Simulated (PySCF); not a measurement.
# BAs (triplet): the SCF solver's settings

Aim: find out which solver settings change the answer for BAs (triplet).

Program: PySCF 2.14.0. Level of theory: method and basis as typed in the scripts. These are calculated values, not measurements.

4 further runs of the same task are left out: 4 that didn't finish.

## 1. Starting geometry

BAs (triplet): 2 atoms, charge 0, spin multiplicity 3.

Bond lengths: B1–As2 1.890 Å.

## 2. The base run

Contents of input.py:

```python
from pyscf import gto, scf, cc

mol = gto.M(
    atom='B 0 0 0; As 0 0 1.89',
    basis='crenbl',
    ecp={'B': 'crenbl', 'As': 'crenbl'},
    charge=0,
    spin=2,
    verbose=4,
)
mf = scf.ROHF(mol)
mf.kernel()
mycc = cc.CCSD(mf)
mycc.kernel()
e = mycc.ipccsd(nroots=6)[0]
print('roots (eV) =', (e*27.211386).round(3))
mf.dip_moment()
print('orbital energies (hartree):', mf.mo_energy[..., max(0, mol.nelec[1]-3):mol.nelec[0]+3].round(4))
```

Command:

```
OMP_NUM_THREADS=1 python input.py
```

The log of this run is left out.

Base result: E(SCF) = -114.205543 Eh, 13 cycles, E(CCSD) − E(SCF) = -0.36608 Eh, μ = 0.95 D, ionisation roots 8.460, 8.956, 9.660, 10.393, 10.728 eV.

The bond length is a typed value, not an optimised one. The triplet is typed in the script; nothing here shows that it is the ground state.

## 3. Initial guess random

Run 1 changes initial guess: minao → random.

input.py: that of step 2 with these lines changed.

```diff
@@ -11,2 +11,3 @@
 mf = scf.ROHF(mol)
+mf.init_guess = 'random'
 mf.kernel()
```

Command:

```
OMP_NUM_THREADS=1 python input.py
```

The log of the run:

```text
PySCF version 2.14.0

[INPUT] verbose = 4
[INPUT] num. atoms = 2
[INPUT] num. electrons = 18
[INPUT] charge = 0
[INPUT] spin (= nelec alpha-beta = 2S) = 2
[INPUT] symmetry False subgroup None
[INPUT] Mole.unit = angstrom
[INPUT] Symbol           X                Y                Z      unit          X                Y                Z       unit  Magmom
[INPUT]  1 B      0.000000000000   0.000000000000   0.000000000000 AA    0.000000000000   0.000000000000   0.000000000000 Bohr   0.0
[INPUT]  2 As     0.000000000000   0.000000000000   1.890000000000 AA    0.000000000000   0.000000000000   3.571582375428 Bohr   0.0

nuclear repulsion = 12.5994574028571
number of shells = 18
number of NR pGTOs = 48
number of NR cGTOs = 48
basis = crenbl
ecp = {'B': 'crenbl', 'As': 'crenbl'}

******** <class 'pyscf.scf.rohf.ROHF'> ********
method = ROHF
initial guess = random
damping factor = 0
level_shift factor = 0
DIIS = <class 'pyscf.scf.diis.CDIIS'>
diis_start_cycle = 1
diis_space = 8
diis_damp = 0
SCF conv_tol = 1e-09
SCF conv_tol_grad = None
SCF max_cycles = 50
direct_scf = True
direct_scf_tol = 1e-13
num. doubly occ = 8  num. singly occ = 2
Set gradient conv threshold to 3.16228e-05
init E= -109.081477198128
  HOMO = -0.17162842964932  LUMO = 0.0198308109251643  gap/eV = 5.20987
cycle= 1 E= -114.148022859313  delta_E= -5.07  |g|= 0.392  |ddm|= 1.74
  HOMO = -0.195803116256099  LUMO = 0.02285738373765  gap/eV = 5.95006
cycle= 2 E= -114.157601275488  delta_E= -0.00958  |g|= 0.263  |ddm|= 0.65
  HOMO = -0.178856828019956  LUMO = 0.0695016573791096  gap/eV = 6.75818
cycle= 3 E= -114.195668150188  delta_E= -0.0381  |g|= 0.0965  |ddm|= 0.345
  HOMO = -0.187892692294612  LUMO = 0.0669207283898157  gap/eV = 6.93383
cycle= 4 E= -114.202764031596  delta_E= -0.0071  |g|= 0.0269  |ddm|= 0.156
  HOMO = -0.189059161824124  LUMO = 0.066820767002103  gap/eV = 6.96285
cycle= 5 E= -114.204953469599  delta_E= -0.00219  |g|= 0.0145  |ddm|= 0.0939
  HOMO = -0.187222009055234  LUMO = 0.0677246007314825  gap/eV = 6.93745
cycle= 6 E= -114.205468303953  delta_E= -0.000515  |g|= 0.00588  |ddm|= 0.0515
  HOMO = -0.186239782430811  LUMO = 0.0679460840766146  gap/eV = 6.91675
cycle= 7 E= -114.205521948773  delta_E= -5.36e-05  |g|= 0.00273  |ddm|= 0.0173
  HOMO = -0.186789447943951  LUMO = 0.067895672359255  gap/eV = 6.93034
cycle= 8 E= -114.205540752645  delta_E= -1.88e-05  |g|= 0.000996  |ddm|= 0.00941
  HOMO = -0.186904701805356  LUMO = 0.0679341621833309  gap/eV = 6.93452
cycle= 9 E= -114.205542964947  delta_E= -2.21e-06  |g|= 0.000335  |ddm|= 0.00455
  HOMO = -0.186907394901945  LUMO = 0.0679695165167233  gap/eV = 6.93555
cycle= 10 E= -114.205543190763  delta_E= -2.26e-07  |g|= 0.000159  |ddm|= 0.000797
  HOMO = -0.186917907785339  LUMO = 0.0679836733282606  gap/eV = 6.93623
cycle= 11 E= -114.205543321815  delta_E= -1.31e-07  |g|= 9.85e-05  |ddm|= 0.00067
  HOMO = -0.18691988079257  LUMO = 0.0680117235120035  gap/eV = 6.93704
cycle= 12 E= -114.205543381744  delta_E= -5.99e-08  |g|= 1.16e-05  |ddm|= 0.000782
  HOMO = -0.186918702085867  LUMO = 0.0680132008640553  gap/eV = 6.93705
cycle= 13 E= -114.205543382257  delta_E= -5.13e-10  |g|= 2.11e-06  |ddm|= 7.31e-05
  HOMO = -0.186918843211826  LUMO = 0.0680130666763614  gap/eV = 6.93705
Extra cycle  E= -114.205543382262  delta_E= -4.38e-12  |g|= 8.1e-07  |ddm|= 5.35e-06
converged SCF energy = -114.205543382262

WARN: RCCSD method does not support ROHF method. ROHF object is converted to UHF object and UCCSD method is called.

******** <class 'pyscf.cc.uccsd.UCCSD'> ********
CC2 = 0
CCSD nocc = (np.int64(10), np.int64(8)), nmo = (48, 48)
max_cycle = 50
direct = 0
conv_tol = 1e-07
conv_tol_normt = 1e-06
diis_space = 6
diis_start_cycle = 0
diis_start_energy_diff = 1e+09
Init t2, MP2 energy = -0.358730563091943
Init E_corr(UCCSD) = -0.360049941486093
cycle = 1  E_corr(UCCSD) = -0.350957296209839  dE = 0.00909264528  norm(t1,t2) = 0.112261
cycle = 2  E_corr(UCCSD) = -0.361375072936998  dE = -0.0104177767  norm(t1,t2) = 0.0435819
cycle = 3  E_corr(UCCSD) = -0.362457873931291  dE = -0.00108280099  norm(t1,t2) = 0.0306981
cycle = 4  E_corr(UCCSD) = -0.365826586855876  dE = -0.00336871292  norm(t1,t2) = 0.0168906
cycle = 5  E_corr(UCCSD) = -0.365988948856995  dE = -0.000162362001  norm(t1,t2) = 0.00541834
cycle = 6  E_corr(UCCSD) = -0.365968979766112  dE = 1.99690909e-05  norm(t1,t2) = 0.00300277
cycle = 7  E_corr(UCCSD) = -0.36605990193648  dE = -9.09221704e-05  norm(t1,t2) = 0.00173435
cycle = 8  E_corr(UCCSD) = -0.366091033437788  dE = -3.11315013e-05  norm(t1,t2) = 0.000651099
cycle = 9  E_corr(UCCSD) = -0.366071516045588  dE = 1.95173922e-05  norm(t1,t2) = 0.000350901
cycle = 10  E_corr(UCCSD) = -0.366083320007363  dE = -1.18039618e-05  norm(t1,t2) = 0.00016245
cycle = 11  E_corr(UCCSD) = -0.366081717888787  dE = 1.60211858e-06  norm(t1,t2) = 9.28963e-05
cycle = 12  E_corr(UCCSD) = -0.366080381906587  dE = 1.3359822e-06  norm(t1,t2) = 5.18531e-05
cycle = 13  E_corr(UCCSD) = -0.36608060365579  dE = -2.21749202e-07  norm(t1,t2) = 2.98197e-05
cycle = 14  E_corr(UCCSD) = -0.366079853633208  dE = 7.50022581e-07  norm(t1,t2) = 1.67068e-05
cycle = 15  E_corr(UCCSD) = -0.36608005973641  dE = -2.06103201e-07  norm(t1,t2) = 9.58106e-06
cycle = 16  E_corr(UCCSD) = -0.366080251743111  dE = -1.92006701e-07  norm(t1,t2) = 5.04825e-06
cycle = 17  E_corr(UCCSD) = -0.366080245486245  dE = 6.25686603e-09  norm(t1,t2) = 3.03994e-06
cycle = 18  E_corr(UCCSD) = -0.366080200496477  dE = 4.4989768e-08  norm(t1,t2) = 1.87582e-06
cycle = 19  E_corr(UCCSD) = -0.366080147451076  dE = 5.30454011e-08  norm(t1,t2) = 8.57304e-07
UCCSD converged
E(UCCSD) = -114.5716235297126  E_corr = -0.3660801474510757

******** <class 'pyscf.cc.eom_uccsd.EOMIP'> ********
max_space = 20
max_cycle = 50
conv_tol = 1e-07
partition = None
EOM-CCSD root 0 E = 0.3108831528508046  qpwt = 0.956355  conv = True
EOM-CCSD root 1 E = 0.3291282177572569  qpwt = 0.853085  conv = True
EOM-CCSD root 2 E = 0.3549884217665459  qpwt = 0.944364  conv = True
EOM-CCSD root 3 E = 0.3819183151882743  qpwt = 0.124148  conv = True
EOM-CCSD root 4 E = 0.3942485814670298  qpwt = 0.0283503  conv = True
EOM-CCSD root 5 E = 0.4179548684075514  qpwt = 0.027534  conv = True
roots (eV) = [ 8.46   8.956  9.66  10.393 10.728 11.373]
Dipole moment(X, Y, Z, Debye): -0.00000, -0.00000, -0.94548
orbital energies (hartree): [-0.8129 -0.48   -0.3147 -0.1929 -0.1869  0.068   0.0789  0.1556]
```

It took 11 s on 1 thread of Arm Neoverse V2, shared host.

Outcome: E(SCF) = -114.205543 Eh (no change), 13 cycles, E(CCSD) − E(SCF) = -0.36608 Eh, μ = 0.95 D, ionisation roots 8.460, 8.956, 9.660, 10.393, 10.728 eV.

## 4. Second-order solver on

Run 2 changes second-order solver: off → on.

input.py: that of step 2 with these lines changed.

```diff
@@ -11,2 +11,3 @@
 mf = scf.ROHF(mol)
+mf = mf.newton()
 mf.kernel()
```

Command:

```
OMP_NUM_THREADS=1 python input.py
```

The log of the run:

```text
[... 20 set-up lines left out, the same as in an earlier log ...]
******** <class 'pyscf.soscf.newton_ah.SecondOrderROHF'> ********
method = SecondOrderROHF
initial guess = minao
[... 12 set-up lines left out, the same as in an earlier log ...]
******** <class 'pyscf.scf.rohf.ROHF'> Newton solver flags ********
SCF tol = 1e-09
conv_tol_grad = None
max. SCF cycles = 50
[... 2 set-up lines left out, the same as in an earlier log ...]
max_cycle_inner = 12
max_stepsize = 0.05
ah_start_tol = 1e+09
ah_level_shift = 0
ah_conv_tol = 1e-12
ah_lindep = 1e-14
ah_start_cycle = 1
ah_max_cycle = 40
ah_grad_trust_region = 2.5
kf_interval = 4
kf_trust_region = 5
canonicalization = True
Set conv_tol_grad to 3.16228e-05
  HOMO = -0.17162842964932  LUMO = 0.0198308109251643  gap/eV = 5.20987
Initial guess E= -114.148022859313  |g|= 0.391748
macro= 0  E= -114.199951410798  delta_E= -0.0519286  |g|= 0.0543925  3 KF 13 JK
macro= 1  E= -114.205542765699  delta_E= -0.00559135  |g|= 0.00147602  4 KF 14 JK
macro= 2  E= -114.205543382249  delta_E= -6.16551e-07  |g|= 9.36104e-05  2 KF 10 JK
macro= 3  E= -114.205543382249  delta_E= -7.10543e-14  |g|= 4.84276e-06  1 KF 2 JK
Canonicalize SCF orbitals
macro X = 4  E=-114.205543382249  |g|= 4.84276e-06  total 11 KF 44 JK
converged SCF energy = -114.205543382249

WARN: RCCSD method does not support ROHF method. ROHF object is converted to UHF object and UCCSD method is called.

******** <class 'pyscf.cc.uccsd.UCCSD'> ********
CC2 = 0
CCSD nocc = (np.int64(10), np.int64(8)), nmo = (48, 48)
max_cycle = 50
direct = 0
conv_tol = 1e-07
conv_tol_normt = 1e-06
diis_space = 6
diis_start_cycle = 0
diis_start_energy_diff = 1e+09
Init t2, MP2 energy = -0.35873032208345
Init E_corr(UCCSD) = -0.36004966241621
cycle = 1  E_corr(UCCSD) = -0.350957200309282  dE = 0.00909246211  norm(t1,t2) = 0.112261
cycle = 2  E_corr(UCCSD) = -0.361374947950198  dE = -0.0104177476  norm(t1,t2) = 0.0435821
cycle = 3  E_corr(UCCSD) = -0.362457833182446  dE = -0.00108288523  norm(t1,t2) = 0.0306983
cycle = 4  E_corr(UCCSD) = -0.365826569628509  dE = -0.00336873645  norm(t1,t2) = 0.0168906
cycle = 5  E_corr(UCCSD) = -0.365988941522991  dE = -0.000162371894  norm(t1,t2) = 0.00541851
cycle = 6  E_corr(UCCSD) = -0.365968976245736  dE = 1.99652773e-05  norm(t1,t2) = 0.00300286
cycle = 7  E_corr(UCCSD) = -0.366059904604025  dE = -9.09283583e-05  norm(t1,t2) = 0.00173439
cycle = 8  E_corr(UCCSD) = -0.366091035658591  dE = -3.11310546e-05  norm(t1,t2) = 0.000651101
cycle = 9  E_corr(UCCSD) = -0.366071517972055  dE = 1.95176865e-05  norm(t1,t2) = 0.000350902
cycle = 10  E_corr(UCCSD) = -0.366083321899234  dE = -1.18039272e-05  norm(t1,t2) = 0.000162451
cycle = 11  E_corr(UCCSD) = -0.366081719709204  dE = 1.60219003e-06  norm(t1,t2) = 9.2897e-05
cycle = 12  E_corr(UCCSD) = -0.366080383760117  dE = 1.33594909e-06  norm(t1,t2) = 5.18532e-05
cycle = 13  E_corr(UCCSD) = -0.366080605488279  dE = -2.21728163e-07  norm(t1,t2) = 2.98197e-05
cycle = 14  E_corr(UCCSD) = -0.366079855474636  dE = 7.50013643e-07  norm(t1,t2) = 1.67068e-05
cycle = 15  E_corr(UCCSD) = -0.366080061589448  dE = -2.06114812e-07  norm(t1,t2) = 9.58113e-06
cycle = 16  E_corr(UCCSD) = -0.366080253604765  dE = -1.92015318e-07  norm(t1,t2) = 5.04823e-06
cycle = 17  E_corr(UCCSD) = -0.366080247351725  dE = 6.25303997e-09  norm(t1,t2) = 3.03993e-06
cycle = 18  E_corr(UCCSD) = -0.366080202362754  dE = 4.49889716e-08  norm(t1,t2) = 1.87582e-06
cycle = 19  E_corr(UCCSD) = -0.366080149317018  dE = 5.30457354e-08  norm(t1,t2) = 8.5731e-07
UCCSD converged
E(UCCSD) = -114.5716235315665  E_corr = -0.3660801493170182

******** <class 'pyscf.cc.eom_uccsd.EOMIP'> ********
max_space = 20
max_cycle = 50
conv_tol = 1e-07
partition = None
EOM-CCSD root 0 E = 0.3108831349252328  qpwt = 0.956355  conv = True
EOM-CCSD root 1 E = 0.3291282155876754  qpwt = 0.853086  conv = True
EOM-CCSD root 2 E = 0.3549884572902567  qpwt = 0.944364  conv = True
EOM-CCSD root 3 E = 0.3819183646096997  qpwt = 0.124149  conv = True
EOM-CCSD root 4 E = 0.3942486334245616  qpwt = 0.0283488  conv = True
EOM-CCSD root 5 E = 0.4179546515210313  qpwt = 0.0275342  conv = True
roots (eV) = [ 8.46   8.956  9.66  10.393 10.728 11.373]
Dipole moment(X, Y, Z, Debye):  0.00000, -0.00000, -0.94550
orbital energies (hartree): [-0.8129 -0.48   -0.3147 -0.1929 -0.1869  0.068   0.0789  0.1556]
```

Wall time 11 s (1 thread of Arm Neoverse V2, shared host).

Result: E(SCF) = -114.205543 Eh (no change), 4 macro-iterations, E(CCSD) − E(SCF) = -0.36608 Eh, μ = 0.95 D, ionisation roots 8.460, 8.956, 9.660, 10.393, 10.728 eV.

## 5. Convergence threshold 1e-13 hartree

Run 3 changes convergence threshold: default → 1e-13 hartree.

input.py: that of step 2 with these lines changed.

```diff
@@ -11,2 +11,3 @@
 mf = scf.ROHF(mol)
+mf.conv_tol = 1e-13
 mf.kernel()
```

Command:

```
OMP_NUM_THREADS=1 python input.py
```

The log of the run:

```text
[... 29 set-up lines left out, the same as in an earlier log ...]
SCF conv_tol = 1e-13
[... 5 set-up lines left out, the same as in an earlier log ...]
Set gradient conv threshold to 3.16228e-07
init E= -109.081477198128
  HOMO = -0.17162842964932  LUMO = 0.0198308109251643  gap/eV = 5.20987
cycle= 1 E= -114.148022859313  delta_E= -5.07  |g|= 0.392  |ddm|= 1.74
  HOMO = -0.195803116256099  LUMO = 0.02285738373765  gap/eV = 5.95006
cycle= 2 E= -114.157601275488  delta_E= -0.00958  |g|= 0.263  |ddm|= 0.65
  HOMO = -0.178856828019956  LUMO = 0.0695016573791096  gap/eV = 6.75818
cycle= 3 E= -114.195668150188  delta_E= -0.0381  |g|= 0.0965  |ddm|= 0.345
  HOMO = -0.187892692294612  LUMO = 0.0669207283898157  gap/eV = 6.93383
cycle= 4 E= -114.202764031596  delta_E= -0.0071  |g|= 0.0269  |ddm|= 0.156
  HOMO = -0.189059161824124  LUMO = 0.066820767002103  gap/eV = 6.96285
cycle= 5 E= -114.204953469599  delta_E= -0.00219  |g|= 0.0145  |ddm|= 0.0939
  HOMO = -0.187222009055234  LUMO = 0.0677246007314825  gap/eV = 6.93745
cycle= 6 E= -114.205468303953  delta_E= -0.000515  |g|= 0.00588  |ddm|= 0.0515
  HOMO = -0.186239782430811  LUMO = 0.0679460840766146  gap/eV = 6.91675
cycle= 7 E= -114.205521948773  delta_E= -5.36e-05  |g|= 0.00273  |ddm|= 0.0173
  HOMO = -0.186789447943951  LUMO = 0.067895672359255  gap/eV = 6.93034
cycle= 8 E= -114.205540752645  delta_E= -1.88e-05  |g|= 0.000996  |ddm|= 0.00941
  HOMO = -0.186904701805356  LUMO = 0.0679341621833309  gap/eV = 6.93452
cycle= 9 E= -114.205542964947  delta_E= -2.21e-06  |g|= 0.000335  |ddm|= 0.00455
  HOMO = -0.186907394901945  LUMO = 0.0679695165167233  gap/eV = 6.93555
cycle= 10 E= -114.205543190763  delta_E= -2.26e-07  |g|= 0.000159  |ddm|= 0.000797
  HOMO = -0.186917907785339  LUMO = 0.0679836733282606  gap/eV = 6.93623
cycle= 11 E= -114.205543321815  delta_E= -1.31e-07  |g|= 9.85e-05  |ddm|= 0.00067
  HOMO = -0.18691988079257  LUMO = 0.0680117235120035  gap/eV = 6.93704
cycle= 12 E= -114.205543381744  delta_E= -5.99e-08  |g|= 1.16e-05  |ddm|= 0.000782
  HOMO = -0.186918702085867  LUMO = 0.0680132008640553  gap/eV = 6.93705
cycle= 13 E= -114.205543382257  delta_E= -5.13e-10  |g|= 2.11e-06  |ddm|= 7.31e-05
  HOMO = -0.186918932027224  LUMO = 0.0680131556644783  gap/eV = 6.93706
cycle= 14 E= -114.205543382263  delta_E= -5.43e-12  |g|= 4.05e-07  |ddm|= 7.67e-06
  HOMO = -0.186918838873746  LUMO = 0.0680131759464175  gap/eV = 6.93705
cycle= 15 E= -114.205543382263  delta_E= -1.14e-13  |g|= 8.47e-08  |ddm|= 1.51e-06
  HOMO = -0.186918851664085  LUMO = 0.0680131784182469  gap/eV = 6.93705
cycle= 16 E= -114.205543382263  delta_E= 4.26e-14  |g|= 3.41e-08  |ddm|= 2.96e-07
  HOMO = -0.186918849316133  LUMO = 0.0680131729612268  gap/eV = 6.93705
Extra cycle  E= -114.205543382263  delta_E= -9.95e-14  |g|= 2.25e-08  |ddm|= 7.39e-08
converged SCF energy = -114.205543382263

WARN: RCCSD method does not support ROHF method. ROHF object is converted to UHF object and UCCSD method is called.

******** <class 'pyscf.cc.uccsd.UCCSD'> ********
CC2 = 0
CCSD nocc = (np.int64(10), np.int64(8)), nmo = (48, 48)
max_cycle = 50
direct = 0
conv_tol = 1e-07
conv_tol_normt = 1e-06
diis_space = 6
diis_start_cycle = 0
diis_start_energy_diff = 1e+09
Init t2, MP2 energy = -0.358730494086857
Init E_corr(UCCSD) = -0.36004986560159
cycle = 1  E_corr(UCCSD) = -0.350957277225742  dE = 0.00909258838  norm(t1,t2) = 0.112261
cycle = 2  E_corr(UCCSD) = -0.36137504782671  dE = -0.0104177706  norm(t1,t2) = 0.043582
cycle = 3  E_corr(UCCSD) = -0.36245786874766  dE = -0.00108282092  norm(t1,t2) = 0.0306982
cycle = 4  E_corr(UCCSD) = -0.365826586185522  dE = -0.00336871744  norm(t1,t2) = 0.0168906
cycle = 5  E_corr(UCCSD) = -0.365988949949784  dE = -0.000162363764  norm(t1,t2) = 0.00541838
cycle = 6  E_corr(UCCSD) = -0.365968982070285  dE = 1.99678795e-05  norm(t1,t2) = 0.00300279
cycle = 7  E_corr(UCCSD) = -0.366059905692642  dE = -9.09236224e-05  norm(t1,t2) = 0.00173436
cycle = 8  E_corr(UCCSD) = -0.366091037066091  dE = -3.11313734e-05  norm(t1,t2) = 0.000651099
cycle = 9  E_corr(UCCSD) = -0.366071519623243  dE = 1.95174428e-05  norm(t1,t2) = 0.000350901
cycle = 10  E_corr(UCCSD) = -0.366083323565582  dE = -1.18039423e-05  norm(t1,t2) = 0.00016245
cycle = 11  E_corr(UCCSD) = -0.366081721423343  dE = 1.60214224e-06  norm(t1,t2) = 9.28965e-05
cycle = 12  E_corr(UCCSD) = -0.366080385451233  dE = 1.33597211e-06  norm(t1,t2) = 5.18531e-05
cycle = 13  E_corr(UCCSD) = -0.366080607192734  dE = -2.21741501e-07  norm(t1,t2) = 2.98197e-05
cycle = 14  E_corr(UCCSD) = -0.366079857173963  dE = 7.50018771e-07  norm(t1,t2) = 1.67068e-05
cycle = 15  E_corr(UCCSD) = -0.366080063281666  dE = -2.06107703e-07  norm(t1,t2) = 9.58106e-06
cycle = 16  E_corr(UCCSD) = -0.366080255289746  dE = -1.9200808e-07  norm(t1,t2) = 5.04824e-06
cycle = 17  E_corr(UCCSD) = -0.366080249033825  dE = 6.25592078e-09  norm(t1,t2) = 3.03993e-06
cycle = 18  E_corr(UCCSD) = -0.36608020404402  dE = 4.49898048e-08  norm(t1,t2) = 1.87581e-06
cycle = 19  E_corr(UCCSD) = -0.366080150998677  dE = 5.30453435e-08  norm(t1,t2) = 8.57303e-07
UCCSD converged
E(UCCSD) = -114.5716235332615  E_corr = -0.366080150998677

******** <class 'pyscf.cc.eom_uccsd.EOMIP'> ********
max_space = 20
max_cycle = 50
conv_tol = 1e-07
partition = None
EOM-CCSD root 0 E = 0.3108831419468237  qpwt = 0.956355  conv = True
EOM-CCSD root 1 E = 0.3291282098088737  qpwt = 0.853085  conv = True
EOM-CCSD root 2 E = 0.354988431271702  qpwt = 0.944364  conv = True
EOM-CCSD root 3 E = 0.381918311967166  qpwt = 0.124148  conv = True
EOM-CCSD root 4 E = 0.394248586046204  qpwt = 0.0283499  conv = True
EOM-CCSD root 5 E = 0.4179547919550115  qpwt = 0.0275341  conv = True
roots (eV) = [ 8.46   8.956  9.66  10.393 10.728 11.373]
Dipole moment(X, Y, Z, Debye):  0.00000, -0.00000, -0.94549
orbital energies (hartree): [-0.8129 -0.48   -0.3147 -0.1929 -0.1869  0.068   0.0789  0.1556]
```

Run time: 11 s. Hardware: 1 thread of Arm Neoverse V2, shared host.

Outcome: E(SCF) = -114.205543 Eh (no change), 16 cycles, E(CCSD) − E(SCF) = -0.36608 Eh, μ = 0.95 D, ionisation roots 8.460, 8.956, 9.660, 10.393, 10.728 eV.

## 6. Comparison

| run | E(SCF) (hartree) | from base (eV) | cycles | SCF dipole (D) | after the SCF |
| --- | --- | --- | --- | --- | --- |
| base | -114.205543 | 0 | 13 | 0.95 | CCSD correlation -9.962 eV, first root 8.46 eV |
| initial guess random | -114.205543 | 0.0000 | 13 | 0.95 | CCSD correlation -9.962 eV, first root 8.46 eV |
| second-order solver on | -114.205543 | 0.0000 | 4 macro | 0.95 | CCSD correlation -9.962 eV, first root 8.46 eV |
| convergence threshold 1e-13 hartree | -114.205543 | 0.0000 | 16 | 0.95 | CCSD correlation -9.962 eV, first root 8.46 eV |

Wall time on 1 thread of Arm Neoverse V2, shared host, start-up included: base 11 s; initial guess random 11 s; second-order solver on 11 s; convergence threshold 1e-13 hartree 11 s.

Distance from each run's final energy (log10 hartree) by cycle:

| run | cycle 1 | cycle 2 | cycle 3 | cycle 5 | cycle 8 | cycle 12 |
| --- | --- | --- | --- | --- | --- | --- |
| base | -1.2 | -1.3 | -2.0 | -3.2 | -5.6 | -9.3 |
| initial guess random | -1.2 | -1.3 | -2.0 | -3.2 | -5.6 | -9.3 |
| second-order solver on | -2.3 | -6.2 | < -11 | done | done | done |
| convergence threshold 1e-13 hartree | -1.2 | -1.3 | -2.0 | -3.2 | -5.6 | -9.3 |

The SCF energy stays the same, to the digits that matter, with initial guess random or second-order solver on or convergence threshold 1e-13 hartree. PySCF falls back to minao for a guess that it doesn't know or can't read, so that run repeats the base.
